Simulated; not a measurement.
# SiTeS: from a guess to a relaxed structure

Where does this trial cell of SiTeS go when cell and atoms are let free?

Computed with an electronic-structure code (DFT PBE, scalar-relativistic, plane waves, PAW, unless a step's input says otherwise).

## 1. The structure to begin with

The structure is orthorhombic, space group Pmm2 (No. 25). The conventional cell has a = 3.961 Å, b = 3.961 Å, c = 17.000 Å, α = 90.00°, β = 90.00°, γ = 90.00°. Si (site symmetry mm2) has 2 S at 2.34 Å and 2 Te at 2.58 Å as nearest neighbours. Te (site symmetry mm2) has 2 Si at 2.58 Å as nearest neighbours. S (site symmetry mm2) has 2 Si at 2.34 Å as nearest neighbours.

Structure file:

```xyz
3
Lattice="3.9607 0.0000 0.0000 0.0000 3.9607 0.0000 0.0000 0.0000 17.0000" Properties=species:S:1:pos:R:3 pbc="T T F"
Si    0.0000    0.0000    8.3020
Te    0.0000    1.9803    9.9491
S     1.9803    0.0000    7.0509
```

The cell is invented: Janus sheet modelled on a layer of ZnS2, with Si on the Zn sites. The dimensions are guesses.

It is a sheet, periodic along a and b, with vacuum along c; volumes and pressures of the box carry no meaning, and space groups named for it are those of the box.

## 2. A first look at the guess

input.yaml reads:

```yaml
crystal:
  lattice:
    - [3.96065219, 0.0, 0.0]
    - [0.0, 3.96065219, 0.0]
    - [0.0, 0.0, 17.0]
  atoms:
    - { symbol: Si, position: [0.0, 0.0, 0.48835294] }
    - { symbol: Te, position: [0.0, 0.5, 0.58524292] }
    - { symbol: S, position: [0.5, 0.0, 0.41475708] }
  periodic: [true, true, false]
basis:
  ecutwfc: 420
kpoints:
  mp_grid: { grid: [4, 4, 1] }
hamiltonian:
  xc: pbe
scf:
  occupations: { method: gaussian, width: 0.1 }
  lower_state_search: "off"
output:
  forces: true
  stress: true
  eigenvalues: true
```

The run is started by

```console
> dft run input.yaml --threads 1 --pin off --max-ram 2048MiB --backend cpu --events-out ev --progress --plain --runs-dir out
```

What it wrote (excerpt; [...] marks lines left out):

```text
Warning: crystal.periodic: the lattice vector that does not repeat stood 0.000° off the slab's normal, 17.000 Å along it as the deck builds it. The run solves the slab on a vector along the normal, 29.597 Å long, with every atom where it was (on the deck's vector they left 14.10 Å outside [...]
Warning: RAYON_NUM_THREADS=1 ignored (pool sized by the plan → 1); use --threads N
[...]
Pseudopotentials: kind: paw
Pseudopotential: Si, paw, valence charge 4, recommended cutoff 420 eV (normal), Si.paw
Pseudopotential: Te, paw, valence charge 16, recommended cutoff 420 eV (normal), Te.paw
Pseudopotential: S, paw, valence charge 6, recommended cutoff 420 eV (normal), S.paw
Functional definition: PBE
[...]
Crystal: 3 atoms, lattice volume = 464.274 Å³
[...]
SCF converged after 9 iterations
Free energy (F): -8517.998811 eV
[...]
E sigma→0 (E₀):  -8517.991791 eV
Entropy (-TS):   -0.014040 eV (-4.680 meV/atom)
Fermi energy:    -5.140238 eV
[...]
--- Forces (eV/Å), atoms counted from 1 ---
  atom   1  Si     0.00000000     0.00000000    -0.76467769
  atom   2  Te     0.00000000     0.00000000     0.02172905
  atom   3  S      0.00000000     0.00000000     0.74287051
[...]
--- 2D stress c σ (N/m, compression-positive) ---
       -6.872658       0.000000       0.000000
        0.000000      -0.572912       0.000000
        0.000000       0.000000       0.000000
  P = ½ c Tr σ = -3.7228 N/m
--- Band table (eV; the first three rows and the last of 9) ---
  k-point 0: bands = ["-41.9088", "-41.9075", "-41.7888", "-41.7486", "-41.7297", "-18.4076", "-16.6861", "-10.7255", "-9.0553", "-7.9860", "-6.9577", "-5.8400", "-5.4457", "-5.0859", "-3.9844", "-1.1483", "-0.8745"]
[...]
```

It took 10 s on 1 thread of Arm Neoverse V1, shared host; peak memory 0.48 GiB.

The probe gives largest force 0.76 eV/Å, gap on this mesh 0.11 eV. A guess like this is first relaxed loosely on the coarse mesh.

(Part 1 of 3 ends here.)
